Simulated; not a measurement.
# LiSc: one candidate structure, part 2 of 3

Where does LiSc go from the start given, cinnabar type (P3_221, No. 154)?

DFT PBE, scalar-relativistic, plane waves, PAW.

## 3. A loose first relaxation (candidate A)

Contents of input.yaml:

```yaml
crystal:
  lattice:
    - [3.6475719617, 0.0, 0.0]
    - [-1.8237859809, 3.158889981, 0.0]
    - [0.0, 0.0, 8.3564116614]
  atoms:
    - { symbol: Li, position: [0.7198, 0.0, 0.6666666667] }
    - { symbol: Li, position: [0.0, 0.7198, 0.3333333333] }
    - { symbol: Li, position: [0.2802, 0.2802, 0.0] }
    - { symbol: Sc, position: [0.4889, 0.0, 0.1666666667] }
    - { symbol: Sc, position: [0.0, 0.4889, 0.8333333333] }
    - { symbol: Sc, position: [0.5111, 0.5111, 0.5] }
basis:
  ecutwfc: 420
kpoints:
  mp_grid: { grid: [6, 6, 2] }
hamiltonian:
  xc: pbe
scf:
  occupations: { method: gaussian, width: 0.1 }
  lower_state_search: "off"
output:
  forces: true
  stress: true
  eigenvalues: true
relax:
  adjacent_minimum: "off"
  f_tol: 0.04
  max_steps: 70
  cell: { stress_tol: 0.4 }
```

The run is started by

```console
$ dft run input.yaml --threads 1 --pin off --max-ram 2560MiB --backend cpu --events-out ev --progress --plain --runs-dir out
```

The log of the run:

```text
Warning: RAYON_NUM_THREADS=1 ignored (pool sized by the plan → 1); use --threads N
Engine: dft, x86_64-unknown-linux-gnu
Pseudopotentials: kind: paw
Pseudopotential: Li, paw, valence charge 3, recommended cutoff 420 eV (normal), Li.paw
Pseudopotential: Sc, paw, valence charge 11, recommended cutoff 420 eV (normal), Sc.paw
Functional definition: PBE
  parameter kappa = 0.804
  parameter beta = 0.06672455060314922
  exchange = pbe_x(kappa = kappa, mu = beta*pi^2/3)
  correlation = pbe_c(beta = beta)
Crystal: 6 atoms, lattice volume = 96.285 Å³
Basis set: ecut = 420 eV, 1851 PW (Γ), exchange–correlation on 50×50×120 points (8 copies of the dense FFT grid, shifted against one another)
Bands: 27, of which v1, the nominal top of the filled ones, is band 21 counted from 1 (20 counted from 0)
Symmetry: 6 space group operations
Space group: P3221 (ITA 154), of the structure as read, at distance tolerance 4.6e-5 Å
k-points: 14 of 72 (time reversal used)
Non-local potential: Li, projectors of the file, l = 0: 3, l = 1: 2, l = 2: 1
Non-local potential: Sc, projectors of the file, l = 0: 3, l = 1: 2, l = 2: 3, l = 3: 1
PAW form: soft (Blöchl's): semilocal exchange-correlation on the pseudo side does not see the compensation charge
PAW one-centre angular grid: Li, 110 points (default); XC on 64 Gauss nodes
PAW one-centre angular grid: Sc, 590 points (default); XC on 64 Gauss nodes
Initial density: superposition of atomic densities (neutral atoms: chi_scale 0, normalization atom), corrected by the library's trained network
Initial wavefunctions: pseudopotential atomic-orbital guess
Functional: x = pbe(κ = 0.804, μ = 0.2195149727645171), c = pbe(β = 0.06672455060314922)
SCF iter   1: F=—  HF=-7013.927852 eV  |F-HF|=—  |Δ(HF+E_count)|=         —  Δρ=9.08e-3  dr2=5.97e-2  ethr=1.77e-3  ⟨swp⟩=4.6  Hψ=1583  notcnv=0
preconditioner: auto → Kerker (q_TF=auto, 2.376 Å⁻¹)  [metal: Δε(μ)=0.057 eV  Ē_g=2.309 eV  σ=0.100 eV  W_gap=0.30  n_scr=24 (ndim 8)  ℏωp=13.1 eV  f_vac=0.000  D(μ)=7.48/eV (n_scr^D=80)]
SCF iter   2: F=—  HF=-7013.912851 eV  |F-HF|=—  |Δ(HF+E_count)|=   1.50e-2  Δρ=4.71e-3  dr2=2.03e-2  ethr=1.42e-4  ⟨swp⟩=1.6  Hψ=522  notcnv=0
SCF iter   3: F=—  HF=-7013.907556 eV  |F-HF|=—  |Δ(HF+E_count)|=   5.29e-3  Δρ=1.19e-3  dr2=2.12e-3  ethr=4.84e-5  ⟨swp⟩=2.0  Hψ=432  notcnv=0  defer=1
SCF iter   4: F=—  HF=-7013.906996 eV  |F-HF|=—  |Δ(HF+E_count)|=   5.60e-4  Δρ=2.46e-4  dr2=6.73e-5  ethr=5.04e-6  ⟨swp⟩=2.0  Hψ=433  notcnv=0  defer=1
SCF iter   5: F=—  HF=-7013.906959 eV  |F-HF|=—  |Δ(HF+E_count)|=   3.68e-5  Δρ=4.32e-5  dr2=1.21e-6  ethr=1.60e-7  ⟨swp⟩=2.9  Hψ=646  notcnv=0  defer=1
SCF iter   6: F=-7013.906960 eV  HF=-7013.906960 eV  |F-HF|=9.52e-9  |Δ(HF+E_count)|=   3.77e-7  Δρ=9.54e-6  dr2=7.02e-8  ethr=2.38e-10  ⟨swp⟩=6.5  Hψ=1466  notcnv=0
SCF 1 converged in 6 iterations: F = -7013.906960 eV  dr2 = 7.02e-8
relax step   1: F+E_penalty+E_count = -7013.90695959 eV  Δ(F+E_penalty+E_count) = +0.000e0 eV  max|allowed force component| = 2.334e0 eV/Å  Δτ_max = 0.0000 Å  P = +16.051 GPa  Ω = 96.285 Å³  (6 SCF iters, dr2 threshold 1.00e-7 eV, accepted)
Crystal: 6 atoms, lattice volume = 104.491 Å³
Basis set: ecut = 420 eV, 2033 PW (Γ), exchange–correlation on 50×50×120 points (8 copies of the dense FFT grid, shifted against one another)
Initial density: handed on by an earlier stage of this run
Initial wavefunctions: those handed on with the density
iter 1 solved again at ethr=6.17e-5 eV; its pass at ethr=3.10e-3 eV (dr2=2.59e-2 eV) is discarded
SCF iter   1: F=—  HF=-7015.277319 eV  |F-HF|=—  |Δ(HF+E_count)|=         —  Δρ=6.31e-3  dr2=2.57e-2  ethr=6.17e-5  ⟨swp⟩=1.0  Hψ=2219  notcnv=0
preconditioner: auto → Kerker (q_TF=auto, 2.344 Å⁻¹)  [metal: Δε(μ)=0.011 eV  Ē_g=2.192 eV  σ=0.100 eV  W_gap=0.06  n_scr=24 (ndim 8)  ℏωp=12.6 eV  f_vac=0.000  D(μ)=12.29/eV (n_scr^D=174)]
SCF iter   2: F=—  HF=-7015.276510 eV  |F-HF|=—  |Δ(HF+E_count)|=   8.08e-4  Δρ=3.54e-3  dr2=9.77e-3  ethr=6.13e-5  ⟨swp⟩=1.0  Hψ=378  notcnv=0
SCF iter   3: F=—  HF=-7015.276618 eV  |F-HF|=—  |Δ(HF+E_count)|=   1.08e-4  Δρ=6.44e-4  dr2=5.95e-4  ethr=2.33e-5  ⟨swp⟩=2.4  Hψ=525  notcnv=0
SCF iter   4: F=—  HF=-7015.276550 eV  |F-HF|=—  |Δ(HF+E_count)|=   6.78e-5  Δρ=1.62e-4  dr2=4.08e-5  ethr=1.42e-6  ⟨swp⟩=2.1  Hψ=461  notcnv=0
SCF iter   5: F=—  HF=-7015.276541 eV  |F-HF|=—  |Δ(HF+E_count)|=   9.12e-6  Δρ=3.91e-5  dr2=1.57e-6  ethr=9.70e-8  ⟨swp⟩=2.4  Hψ=591  notcnv=0
SCF iter   6: F=-7015.276541 eV  HF=-7015.276541 eV  |F-HF|=2.37e-8  |Δ(HF+E_count)|=   2.49e-7  Δρ=8.83e-6  dr2=8.23e-8  ethr=1.43e-9  ⟨swp⟩=5.9  Hψ=1473  notcnv=0
SCF 2 converged in 6 iterations: F = -7015.276541 eV  dr2 = 8.23e-8
relax step   2: F+E_penalty+E_count = -7015.27654091 eV  Δ(F+E_penalty+E_count) = -1.370e0 eV  max|allowed force component| = 2.040e0 eV/Å  Δτ_max = 0.0794 Å  P = +11.386 GPa  Ω = 104.491 Å³  energy of the carried Pulay correction = -1.037e-3 eV  (6 SCF iters, dr2 threshold 6.00e-7 eV, accepted)
Crystal: 6 atoms, lattice volume = 112.859 Å³
Basis set: ecut = 420 eV, 2227 PW (Γ), exchange–correlation on 50×50×120 points (8 copies of the dense FFT grid, shifted against one another)
iter 1 solved again at ethr=1.66e-4 eV; its pass at ethr=3.10e-3 eV (dr2=6.99e-2 eV) is discarded
SCF iter   1: F=—  HF=-7016.927336 eV  |F-HF|=—  |Δ(HF+E_count)|=         —  Δρ=9.43e-3  dr2=7.05e-2  ethr=1.66e-4  ⟨swp⟩=1.0  Hψ=2543  notcnv=0
preconditioner: auto → Kerker (q_TF=auto, 2.314 Å⁻¹)  [metal: Δε(μ)=0.054 eV  Ē_g=2.063 eV  σ=0.100 eV  W_gap=0.28  n_scr=24 (ndim 8)  ℏωp=12.1 eV  f_vac=0.000  D(μ)=8.66/eV (n_scr^D=94)]
SCF iter   2: F=—  HF=-7016.932798 eV  |F-HF|=—  |Δ(HF+E_count)|=   5.46e-3  Δρ=5.74e-3  dr2=3.19e-2  ethr=1.66e-4  ⟨swp⟩=1.0  Hψ=378  notcnv=0
SCF iter   3: F=—  HF=-7016.934791 eV  |F-HF|=—  |Δ(HF+E_count)|=   1.99e-3  Δρ=8.66e-4  dr2=1.06e-3  ethr=7.60e-5  ⟨swp⟩=2.1  Hψ=481  notcnv=0
SCF iter   4: F=—  HF=-7016.934758 eV  |F-HF|=—  |Δ(HF+E_count)|=   3.30e-5  Δρ=2.10e-4  dr2=6.33e-5  ethr=2.52e-6  ⟨swp⟩=2.4  Hψ=573  notcnv=0
SCF iter   5: F=—  HF=-7016.934889 eV  |F-HF|=—  |Δ(HF+E_count)|=   1.31e-4  Δρ=4.95e-5  dr2=2.50e-6  ethr=1.51e-7  ⟨swp⟩=2.0  Hψ=560  notcnv=0
SCF iter   6: F=-7016.934888 eV  HF=-7016.934889 eV  |F-HF|=5.45e-8  |Δ(HF+E_count)|=   2.19e-7  Δρ=1.14e-5  dr2=1.70e-7  ethr=1.43e-9  ⟨swp⟩=7.0  Hψ=1747  notcnv=0
SCF 3 converged in 6 iterations: F = -7016.934888 eV  dr2 = 1.70e-7
relax step   3: F+E_penalty+E_count = -7016.93488847 eV  Δ(F+E_penalty+E_count) = -1.658e0 eV  max|allowed force component| = 1.476e0 eV/Å  Δτ_max = 0.1950 Å  P = +7.582 GPa  Ω = 112.859 Å³  energy of the carried Pulay correction = -1.963e-3 eV  (6 SCF iters, dr2 threshold 6.00e-7 eV, accepted)
[... from here on, the SCF cycles and remarks between the steps are left out ...]
relax step   4: F+E_penalty+E_count = -7017.92589939 eV  Δ(F+E_penalty+E_count) = -9.910e-1 eV  max|allowed force component| = 6.508e-1 eV/Å  Δτ_max = 0.1950 Å  P = +3.496 GPa  Ω = 122.096 Å³  energy of the carried Pulay correction = -2.862e-3 eV  (6 SCF iters, dr2 threshold 6.00e-7 eV, accepted)
relax step   5: F+E_penalty+E_count = -7018.21093988 eV  Δ(F+E_penalty+E_count) = -2.850e-1 eV  max|allowed force component| = 4.787e-2 eV/Å  Δτ_max = 0.2000 Å  P = -1.082 GPa  Ω = 136.926 Å³  energy of the carried Pulay correction = -4.089e-3 eV  (6 SCF iters, dr2 threshold 6.00e-7 eV, accepted)
relax step   6: F+E_penalty+E_count = -7018.23075266 eV  Δ(F+E_penalty+E_count) = -1.981e-2 eV  max|allowed force component| = 2.040e-3 eV/Å  Δτ_max = 0.0280 Å  P = +0.018 GPa  Ω = 132.553 Å³  energy of the carried Pulay correction = -3.751e-3 eV  (6 SCF iters, dr2 threshold 6.00e-7 eV, accepted)
relax step   7: F+E_penalty+E_count = -7018.23176705 eV  Δ(F+E_penalty+E_count) = -1.014e-3 eV  max|allowed force component| = 2.254e-3 eV/Å  Δτ_max = 0.0019 Å  P = +0.053 GPa  Ω = 132.473 Å³  energy of the carried Pulay correction = -3.744e-3 eV  (6 SCF iters, accepted)
relax step   8: F+E_penalty+E_count = -7018.23790280 eV  Δ(F+E_penalty+E_count) = -6.136e-3 eV  max|allowed force component| = 1.051e-2 eV/Å  Δτ_max = 0.0038 Å  P = +0.090 GPa  Ω = 132.475 Å³  energy of the carried Pulay correction = -3.745e-3 eV  (6 SCF iters, accepted)
relax step   9: F+E_penalty+E_count = -7018.26131226 eV  Δ(F+E_penalty+E_count) = -2.341e-2 eV  max|allowed force component| = 1.359e-2 eV/Å  Δτ_max = 0.0010 Å  P = +0.054 GPa  Ω = 132.811 Å³  energy of the carried Pulay correction = -3.771e-3 eV  (6 SCF iters, dr2 threshold 5.32e-7 eV, accepted)
relax step  10: F+E_penalty+E_count = -7018.33226303 eV  Δ(F+E_penalty+E_count) = -7.095e-2 eV  max|allowed force component| = 5.180e-3 eV/Å  Δτ_max = 0.0037 Å  P = -0.122 GPa  Ω = 133.263 Å³  energy of the carried Pulay correction = -3.807e-3 eV  (6 SCF iters, dr2 threshold 6.00e-7 eV, accepted)
relax step  11: F+E_penalty+E_count = -7018.47990798 eV  Δ(F+E_penalty+E_count) = -1.476e-1 eV  max|allowed force component| = 3.623e-3 eV/Å  Δτ_max = 0.0029 Å  P = -0.443 GPa  Ω = 132.610 Å³  energy of the carried Pulay correction = -3.755e-3 eV  (6 SCF iters, dr2 threshold 6.00e-7 eV, accepted)
relax step  12: F+E_penalty+E_count = -7018.71867511 eV  Δ(F+E_penalty+E_count) = -2.388e-1 eV  max|allowed force component| = 1.601e-2 eV/Å  Δτ_max = 0.0058 Å  P = +0.000 GPa  Ω = 129.148 Å³  energy of the carried Pulay correction = -3.474e-3 eV  (6 SCF iters, dr2 threshold 6.00e-7 eV, accepted)
relax step  13: F+E_penalty+E_count = -7019.02241265 eV  Δ(F+E_penalty+E_count) = -3.037e-1 eV  max|allowed force component| = 1.393e-2 eV/Å  Δτ_max = 0.0013 Å  P = +0.431 GPa  Ω = 126.397 Å³  energy of the carried Pulay correction = -3.242e-3 eV  (6 SCF iters, dr2 threshold 6.00e-7 eV, accepted)
relax step  14: F+E_penalty+E_count = -7019.32982484 eV  Δ(F+E_penalty+E_count) = -3.074e-1 eV  max|allowed force component| = 4.775e-3 eV/Å  Δτ_max = 0.0025 Å  P = +0.802 GPa  Ω = 123.920 Å³  energy of the carried Pulay correction = -3.026e-3 eV  (6 SCF iters, dr2 threshold 6.00e-7 eV, accepted)
relax step  15: F+E_penalty+E_count = -7019.59906857 eV  Δ(F+E_penalty+E_count) = -2.692e-1 eV  max|allowed force component| = 3.710e-3 eV/Å  Δτ_max = 0.0010 Å  P = +0.780 GPa  Ω = 122.083 Å³  energy of the carried Pulay correction = -2.860e-3 eV  (6 SCF iters, dr2 threshold 6.00e-7 eV, accepted)
relax step  16: F+E_penalty+E_count = -7019.78777701 eV  Δ(F+E_penalty+E_count) = -1.887e-1 eV  max|allowed force component| = 1.399e-3 eV/Å  Δτ_max = 0.0003 Å  P = +0.074 GPa  Ω = 120.765 Å³  energy of the carried Pulay correction = -2.739e-3 eV  (6 SCF iters, dr2 threshold 6.00e-7 eV, accepted)
relax step  17: F+E_penalty+E_count = -7019.82170742 eV  Δ(F+E_penalty+E_count) = -3.393e-2 eV  max|allowed force component| = 7.994e-4 eV/Å  Δτ_max = 0.0004 Å  P = -0.135 GPa  Ω = 119.060 Å³  energy of the carried Pulay correction = -2.579e-3 eV  (6 SCF iters, dr2 threshold 6.00e-7 eV, accepted)
relax step  18: F+E_penalty+E_count = -7020.09222649 eV  Δ(F+E_penalty+E_count) = -2.705e-1 eV  max|allowed force component| = 8.037e-4 eV/Å  Δτ_max = 0.0000 Å  P = +2.797 GPa  Ω = 119.060 Å³  stress off target by 3.98e0 GPa  SCF on the basis re-selected at this cell (its energy is not comparable with the rows above)  (6 SCF iters)
relax step  19: F+E_penalty+E_count = -7020.20111935 eV  Δ(F+E_penalty+E_count) = -1.089e-1 eV  max|allowed force component| = 3.511e-3 eV/Å  Δτ_max = 0.0009 Å  P = +0.578 GPa  Ω = 125.497 Å³  energy of the carried Pulay correction = -6.162e-4 eV  (6 SCF iters, dr2 threshold 6.00e-7 eV, accepted)
relax step  20: F+E_penalty+E_count = -7020.21411978 eV  Δ(F+E_penalty+E_count) = -1.300e-2 eV  max|allowed force component| = 4.171e-4 eV/Å  Δτ_max = 0.0012 Å  P = +0.115 GPa  Ω = 127.036 Å³  energy of the carried Pulay correction = -7.528e-4 eV  (6 SCF iters, dr2 threshold 6.00e-7 eV, accepted)
Basis set: ecut = 420 eV, 2463 PW (Γ), exchange–correlation on 72×72×90 points (8 copies of the dense FFT grid, shifted against one another)
iter 1 solved again at ethr=4.21e-8 eV; its pass at ethr=3.10e-3 eV (dr2=1.77e-5 eV) is discarded
SCF iter   1: F=—  HF=-7020.214689 eV  |F-HF|=—  |Δ(HF+E_count)|=         —  Δρ=1.64e-4  dr2=1.73e-6  ethr=4.21e-8  ⟨swp⟩=3.2  Hψ=2397  notcnv=0
preconditioner: auto → Kerker (q_TF=auto, 2.269 Å⁻¹)  [metal: Δε(μ)=0.008 eV  Ē_g=2.059 eV  σ=0.100 eV  W_gap=0.05  n_scr=22 (ndim 8)  ℏωp=11.4 eV  f_vac=0.000  D(μ)=9.56/eV (n_scr^D=108)]
SCF iter   2: F=—  HF=-7020.214741 eV  |F-HF|=—  |Δ(HF+E_count)|=   5.13e-5  Δρ=8.36e-5  dr2=4.28e-7  ethr=4.13e-9  ⟨swp⟩=2.7  Hψ=651  notcnv=0
SCF iter   3: F=—  HF=-7020.214768 eV  |F-HF|=—  |Δ(HF+E_count)|=   2.76e-5  Δρ=7.08e-6  dr2=1.33e-8  ethr=1.02e-9  ⟨swp⟩=2.0  Hψ=632  notcnv=0
iter 4 did not close the SCF: its close was put off for the readings that it lacked (scf_convergence_deferred on its scf_iter line)
SCF iter   4: F=-7020.214768 eV  HF=-7020.214768 eV  |F-HF|=1.74e-10  |Δ(HF+E_count)|=   1.50e-7  Δρ=8.25e-7  dr2=1.33e-9  ethr=3.17e-11  ⟨swp⟩=2.0  Hψ=469  notcnv=0
iter 5 did not close the SCF: its close was put off for the readings that it lacked (scf_convergence_deferred on its scf_iter line)
SCF iter   5: F=-7020.214768 eV  HF=-7020.214768 eV  |F-HF|=1.18e-11  |Δ(HF+E_count)|=  6.18e-11  Δρ=2.24e-7  dr2=1.06e-10  ethr=3.18e-12  ⟨swp⟩=2.0  Hψ=428  notcnv=0
SCF iter   6: F=-7020.214768 eV  HF=-7020.214768 eV  |F-HF|=3.64e-12  |Δ(HF+E_count)|=  9.09e-13  Δρ=4.92e-8  dr2=3.21e-12  ethr=1.00e-12  ⟨swp⟩=2.0  Hψ=858  notcnv=0
SCF 21 converged in 6 iterations: F = -7020.214768 eV  dr2 = 3.21e-12
relax step  21: F+E_penalty+E_count = -7020.21476834 eV  Δ(F+E_penalty+E_count) = -6.486e-4 eV  max|allowed force component| = 4.193e-4 eV/Å  Δτ_max = 0.0000 Å  P = +0.112 GPa  Ω = 127.036 Å³  stress off target by 2.66e-1 GPa  SCF on the basis re-selected at this cell (its energy is not comparable with the rows above)  (6 SCF iters)
basis re-selected at this cell: Δ(F+E_penalty+E_count) = -6.486e-4 eV, ΔP = -0.004 GPa vs the last step (what re-selecting the basis moved, of the pressure what is left beyond the Pulay correction that the steps carried, after the strain that the cell walked since its last selection, with what the two solves' SCF thresholds leave and, on support functions, any second-order correction that the steps lacked; it is no measure of the basis error at this ecutwfc). The dense FFT grid was sized anew with the basis: this SCF ran on 36×36×45 points, the steps before it on 32×32×45, so part of this shift can come from that change (see relax.cell in the input reference). This SCF's stress stands 2.66e-1 GPa from its target on what of the cell is left free (relax.cell.stress_tol is 4.00e-1 GPa) and its largest allowed force component is 4.19e-4 eV/Å (relax.f_tol is 4.00e-2 eV/Å): within both
SCF converged after 6 iterations
Free energy (F): -7020.214768 eV
Harris-Foulkes:  -7020.214768 eV  (|F-HF|=3.64e-12)
Internal energy: -7020.166956 eV  (E = F + TS)
E sigma→0 (E₀):  -7020.190862 eV
Entropy (-TS):   -0.047813 eV (-7.969 meV/atom)
Fermi energy:    5.978986 eV
--- Per-component energies (eV) ---
  E_band       = -850.652163
  E_kinetic    = 842.569478
  E_local      = -3223.318169  (includes V_loc(G=0)·N_el)
  E_nonlocal   = 150.555688
  E_hartree    = 1094.369390
  E_xc         = -341.443571
  E_vxc        = -423.905527  (∫ρ·V_xc dr)
  E_paw        = -2929.204205  (= ΣΔE_a)
  E_vpaw       = -385.292431  (= ΣTr[D̂ρ^β])
  E_aug_tail   = 0.000078  (compensation charges beyond the density's cutoff)
  E_ewald      = -2613.695646
  E_smearing   = -0.047813  (= −TS)
  E_closure    = 0.000000  (closes the sum)
  Σ components = -7020.214768   (vs F -7020.214768, Δ=0.00e0)
--- Forces (eV/Å), atoms counted from 1 ---
  atom   1  Li     0.00001893     0.00000000     0.00000000
  atom   2  Li    -0.00000947     0.00001640    -0.00000000
  atom   3  Li    -0.00000947    -0.00001640    -0.00000000
  atom   4  Sc    -0.00041933    -0.00000000     0.00000000
  atom   5  Sc     0.00020967    -0.00036315    -0.00000000
  atom   6  Sc     0.00020967     0.00036315     0.00000000
  max |Σ_I F_I| component: 5.42e-20 eV/Å
--- Stress (GPa, compression-positive) ---
        0.034132      -0.000000      -0.000000
       -0.000000       0.034132      -0.000000
       -0.000000      -0.000000       0.266381
  P = ⅓ Tr σ = 0.1115 GPa (1.115 kbar)
--- Band table (eV; the first three rows and the last of 14) ---
  k-point 0: bands = ["-44.0266", "-44.0077", "-44.0077", "-39.2544", "-39.2514", "-39.2514", "-22.6448", "-22.6448", "-22.6400", "-22.6400", "-22.6400", "-22.6400", "-22.5783", "-22.5773", "-22.5773", "1.4152", "4.6034", "4.6034", "5.8385", "5.8386", "5.8386", "5.8386", "5.9716", "5.9716", "7.6460", "7.6460", "7.7772"]
  k-point 1: bands = ["-44.0202", "-44.0202", "-44.0015", "-39.2535", "-39.2535", "-39.2503", "-22.6635", "-22.6601", "-22.6601", "-22.6019", "-22.6019", "-22.5986", "-22.5986", "-22.5986", "-22.5986", "2.3867", "2.3867", "5.2364", "5.2719", "5.2719", "6.1549", "6.1549", "6.1549", "6.1549", "7.7028", "7.7028", "7.8414"]
  k-point 2: bands = ["-44.0251", "-44.0085", "-44.0082", "-39.2542", "-39.2515", "-39.2515", "-22.6682", "-22.6592", "-22.6564", "-22.6258", "-22.6224", "-22.6040", "-22.5897", "-22.5800", "-22.5791", "1.6397", "4.7557", "4.7655", "5.4304", "5.7312", "5.9027", "5.9868", "6.0209", "6.0277", "7.0596", "7.3756", "7.5404"]
  k-point 13: bands = ["-44.0138", "-44.0138", "-44.0138", "-39.2525", "-39.2525", "-39.2525", "-22.6793", "-22.6793", "-22.6793", "-22.5926", "-22.5926", "-22.5926", "-22.5922", "-22.5921", "-22.5921", "4.1575", "4.1575", "4.1575", "4.9413", "4.9413", "4.9413", "6.7337", "6.7338", "6.7338", "6.7500", "6.7501", "6.7501"]
--- Relaxed structure (19 steps of the walk, 19 accepted, 2 SCFs on fresh bases) ---
  F+E_penalty+E_count = -7020.21476834 eV   max|allowed force component| = 4.193e-4 eV/Å   (the final SCF, on the basis selected at the relaxed cell)
  cell:  # Å, volume = 127.0359 Å³
    - [4.9127395003944265, 3.8880325589472556e-11, -1.568761668451232e-17]
    - [-2.4563697502308846, 4.254557209497405, 2.1966076018649505e-17]
    - [-3.593957415476647e-17, 3.7358528788913465e-17, 6.077829801831054]
  atoms:
    - { symbol: Li, position: [0.6666575138285415, -2.282693361497971e-18, 0.6666666666666666] }
    - { symbol: Li, position: [-5.4536093255265324e-17, 0.6666575138285417, 0.3333333333333333] }
    - { symbol: Li, position: [0.33334248617145856, 0.33334248617145856, -2.2231668099908183e-19] }
    - { symbol: Sc, position: [0.6666890371475315, 7.021807071419713e-18, 0.16666666666666666] }
    - { symbol: Sc, position: [-1.085846575225344e-16, 0.6666890371475317, 0.8333333333333331] }
    - { symbol: Sc, position: [0.3333109628524682, 0.3333109628524682, 0.49999999999999994] }
```

It took 40 s on 1 thread of Intel Xeon 6975P-C (Granite Rapids), shared host; peak memory 0.41 GiB.

Relaxation path:

```csv
step,energy from step 1 (eV/cell),largest force component (eV/Å),pressure (GPa),volume (Å³)
1,0.0000,2.3344,16.05,96.28
2,-1.3696,2.0402,11.39,104.49
3,-3.0279,1.4756,7.58,112.86
4,-4.0189,0.6508,3.50,122.10
5,-4.3040,0.0479,-1.08,136.93
6,-4.3238,0.0020,0.02,132.55
7,-4.3248,0.0023,0.05,132.47
8,-4.3309,0.0105,0.09,132.47
9,-4.3544,0.0136,0.05,132.81
10,-4.4253,0.0052,-0.12,133.26
11,-4.5729,0.0036,-0.44,132.61
12,-4.8117,0.0160,0.00,129.15
13,-5.1155,0.0139,0.43,126.40
14,-5.4229,0.0048,0.80,123.92
15,-5.6921,0.0037,0.78,122.08
16,-5.8808,0.0014,0.07,120.77
17,-5.9147,0.0008,-0.13,119.06
18,-6.1853,0.0008,2.80,119.06
19,-6.2942,0.0035,0.58,125.50
20,-6.3072,0.0004,0.12,127.04
21,-6.3078,0.0004,0.11,127.04
```

Step 1 is the start. Steps 18, 21 each repeat the geometry before them on a plane-wave basis chosen anew, so the energy can jump there without any move.

|  | before | after | change |
| --- | --- | --- | --- |
| a (Å) | 3.648 | 4.913 | +34.7 % |
| b (Å) | 3.648 | 4.913 | +34.7 % |
| c (Å) | 8.356 | 6.078 | -27.3 % |
| volume (Å³/atom) | 16.05 | 21.17 | +31.9 % |
| shortest distance (Å) | 2.084 | 3.012 | +44.5 % |
| space group (0.01 Å) | P3_221 | R-3m | changed |

(Continued in part 3 of 3.)
